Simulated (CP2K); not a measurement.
# C3H9In (trimethylindium (TMIn)): GFN1-xTB

Aim: the energy change on altering one bond length of C3H9In (trimethylindium (TMIn)) at GFN1-xTB, from 2 runs. 

The calculation is run with CP2K 2026.2.

2 further runs of the same task are left out: 2 set aside as unsound or not needed.

## 1. The molecule

C3H9In: 13 atoms, total charge 0, spin state singlet. SMILES: `[CH3][In]([CH3])[CH3]`. The shape is that of a PBE0-D4/def2-TZVP optimisation.

Bond lengths: C1–In2 2.164 Å, In2–C3 2.164 Å, In2–C4 2.164 Å, C1–H5 1.091 Å, C1–H6 1.094 Å, C1–H7 1.091 Å, C3–H8 1.091 Å, C3–H9 1.091 Å, C3–H10 1.094 Å, C4–H11 1.091 Å, C4–H12 1.094 Å, C4–H13 1.091 Å. Some angles: C1–In2–C3 120.0°, C1–In2–C4 120.1°, C3–In2–C4 119.9°, In2–C1–H5 111.3°, In2–C1–H6 109.3°, In2–C1–H7 111.3°, In2–C3–H8 111.3°, In2–C3–H9 111.4°, In2–C3–H10 109.2°, In2–C4–H11 111.4°.

## 2. A single-point energy at GFN1-xTB

Contents of molecule.xyz:

```xyz
13

C     -0.506200     1.897900    -0.902800
In     0.007900    -0.003300    -0.006900
C      1.475300    -0.088600     1.581000
C     -0.956600    -1.818200    -0.683200
H      0.329400     2.598000    -0.853700
H     -1.344900     2.339400    -0.357000
H     -0.811500     1.777000    -1.943300
H      1.276400    -0.918200     2.261200
H      1.500700     0.842500     2.149300
H      2.467200    -0.242700     1.146600
H     -1.254700    -1.743900    -1.730100
H     -1.858700    -1.990800    -0.089300
H     -0.304000    -2.683700    -0.557100
```

Contents of molecule.inp:

```
&FORCE_EVAL
   METHOD QS
   &DFT
      &QS
         METHOD XTB
         EPS_DEFAULT 1.0E-10
         &XTB
            GFN_TYPE 1
            CHECK_ATOMIC_CHARGES F
         &END
      &END
      &POISSON
         PERIODIC NONE
         POISSON_SOLVER ANALYTIC
      &END
      &SCF
         SCF_GUESS ATOMIC
         EPS_SCF 1.0E-07
         MAX_SCF 50
         &OT
            MINIMIZER DIIS
            PRECONDITIONER FULL_ALL
         &END
         &OUTER_SCF
            EPS_SCF 1.0E-07
            MAX_SCF 5
         &END
      &END
      &PRINT
         &MOMENTS
            PERIODIC F
            REFERENCE COM
            MAX_MOMENT 1
         &END
         &MO_CUBES
            NLUMO 1
            NHOMO -1
            WRITE_CUBE F
         &END
         &HIRSHFELD OFF
         &END
      &END
   &END
   &SUBSYS
      &CELL
         ABC 12.3 13.3 12.2
         PERIODIC NONE
      &END
      &TOPOLOGY
         COORD_FILE_NAME molecule.xyz
         COORD_FILE_FORMAT XYZ
         &CENTER_COORDINATES
         &END
      &END
   &END
&END

&GLOBAL
   PROJECT molecule
   RUN_TYPE ENERGY
   PRINT_LEVEL MEDIUM
&END
```

Command:

```sh
OMP_NUM_THREADS=1 cp2k.psmp molecule.inp > molecule.out
```

The program printed:

```text
CP2K| version string:                                       CP2K version 2026.2
[...]
 GLOBAL| Method name                                                        CP2K
[...]
 GLOBAL| Run type                                                         ENERGY
[...]
                             - Atoms:                                         13
[...]
                             - Spherical basis functions:                     39
[...]
 Number of electrons:                                                         24
[...]
     1 OT DIIS     0.15E+00    0.0     0.01970907       -12.6372585700 -1.26E+01
[...]
     8 OT DIIS     0.15E+00    0.0     0.00000007       -12.6483724938 -8.02E-12
  *** SCF run converged in     8 steps ***
[...]
 TB_DIPOLE| Moment [Debye]         -0.00367174       0.00105739      -0.00043837
 TB_DIPOLE| Derivative [a.u.]       0.00000000       0.00000000       0.00000000
[...]
 ENERGY| Total FORCE_EVAL ( QS ) energy [hartree]            -12.648372493790816
[...]
```

Run time: 0.32 s. Hardware: 1 thread of Arm Neoverse V2, shared host.

## 3. The distorted shape

Contents of molecule.xyz:

```xyz
13

C     -1.174672     1.337826    -0.942080
In    -0.660572    -0.563374    -0.046180
C      0.806828    -0.648674     1.541720
C     -1.625072    -2.378274    -0.722480
H      0.329400     2.598000    -0.853700
H     -2.013372     1.779326    -0.396280
H     -1.479972     1.216926    -1.982580
H      0.607928    -1.478274     2.221920
H      0.832228     0.282426     2.110020
H      1.798728    -0.802774     1.107320
H     -1.923172    -2.303974    -1.769380
H     -2.527172    -2.550874    -0.128580
H     -0.972472    -3.243774    -0.596380
```

Contents of calc.inp:

```
&GLOBAL
    PROJECT_NAME calc
    RUN_TYPE ENERGY
    PRINT_LEVEL MEDIUM
&END GLOBAL

&FORCE_EVAL
    METHOD QUICKSTEP
    &DFT
        CHARGE 0
        MULTIPLICITY 1
        &QS
            METHOD XTB
            EPS_DEFAULT 1.0E-10
            &XTB
                GFN_TYPE 1
                CHECK_ATOMIC_CHARGES F
            &END XTB
        &END QS
        &POISSON
            PERIODIC NONE
            POISSON_SOLVER ANALYTIC
        &END POISSON
        &SCF
            SCF_GUESS ATOMIC
            EPS_SCF 1.0E-07
            MAX_SCF 50
            &OT ON
                MINIMIZER DIIS
                PRECONDITIONER FULL_ALL
            &END OT
            &OUTER_SCF
                EPS_SCF 1.0E-07
                MAX_SCF 5
            &END OUTER_SCF
        &END SCF
        &PRINT
            &MOMENTS
                PERIODIC F
                REFERENCE COM
                MAX_MOMENT 1
            &END MOMENTS
            &MO_CUBES
                NLUMO 1
                NHOMO -1
                WRITE_CUBE F
            &END MO_CUBES
            &HIRSHFELD OFF
            &END HIRSHFELD
        &END PRINT
    &END DFT
    &SUBSYS
        &CELL
            ABC [angstrom] 12.3 13.8 12.2
            PERIODIC NONE
        &END CELL
        &TOPOLOGY
            COORD_FILE_NAME molecule.xyz
            COORD_FILE_FORMAT XYZ
            &CENTER_COORDINATES
            &END CENTER_COORDINATES
        &END TOPOLOGY
    &END SUBSYS
&END FORCE_EVAL
```

Command:

```sh
OMP_NUM_THREADS=1 cp2k.psmp calc.inp > calc.out
```

The program printed:

```text
CP2K| version string:                                       CP2K version 2026.2
[...]
 GLOBAL| Method name                                                        CP2K
[...]
 GLOBAL| Run type                                                         ENERGY
[...]
                             - Atoms:                                         13
[...]
                             - Spherical basis functions:                     39
[...]
 Number of electrons:                                                         24
[...]
     1 OT DIIS     0.15E+00    0.0     0.01727589       -12.5203614105 -1.25E+01
[...]
    10 OT DIIS     0.15E+00    0.0     0.00000003       -12.5288963343 -1.30E-12
  *** SCF run converged in    10 steps ***
[...]
 TB_DIPOLE| Moment [Debye]         -0.48061274      -0.45944769      -0.02473869
 TB_DIPOLE| Derivative [a.u.]       0.00000000       0.00000000       0.00000000
[...]
 ENERGY| Total FORCE_EVAL ( QS ) energy [hartree]            -12.528896334251401
[...]
```

Wall time 0.32 s (1 thread of Arm Neoverse V2, shared host).

## 4. What came out

Level: GFN1-xTB.

| quantity | value |
| --- | --- |
| first shape: total energy | -12.64837 Eh |
| first shape: dipole moment (from atomic charges alone) | 0.00 D |
| first shape: HOMO energy | -10.49 eV |
| first shape: dispersion energy | -9.03 kJ/mol |
| distorted shape: total energy | -12.52890 Eh |
| distorted shape: dipole moment (from atomic charges alone) | 0.67 D |
| distorted shape: HOMO energy | -10.56 eV |
| distorted shape: dispersion energy | -9.73 kJ/mol |
| energy change with the C1–H5 bond stretched from 1.091 to 1.964 Å | 3.251 eV |

In words: One bond (distorted shape) is far stretched, which a spin-restricted single reference describes badly. With the C1–H5 bond stretched from 1.091 to 1.964 Å the energy rises by 3.25 eV (314 kJ/mol). The first shape isn't relaxed at this level, so the change isn't measured from a minimum. A restricted reference can't describe the breaking bond well at this length. The dipole (distorted shape) comes from point charges on the atoms alone, without atomic dipoles, so it is partial.
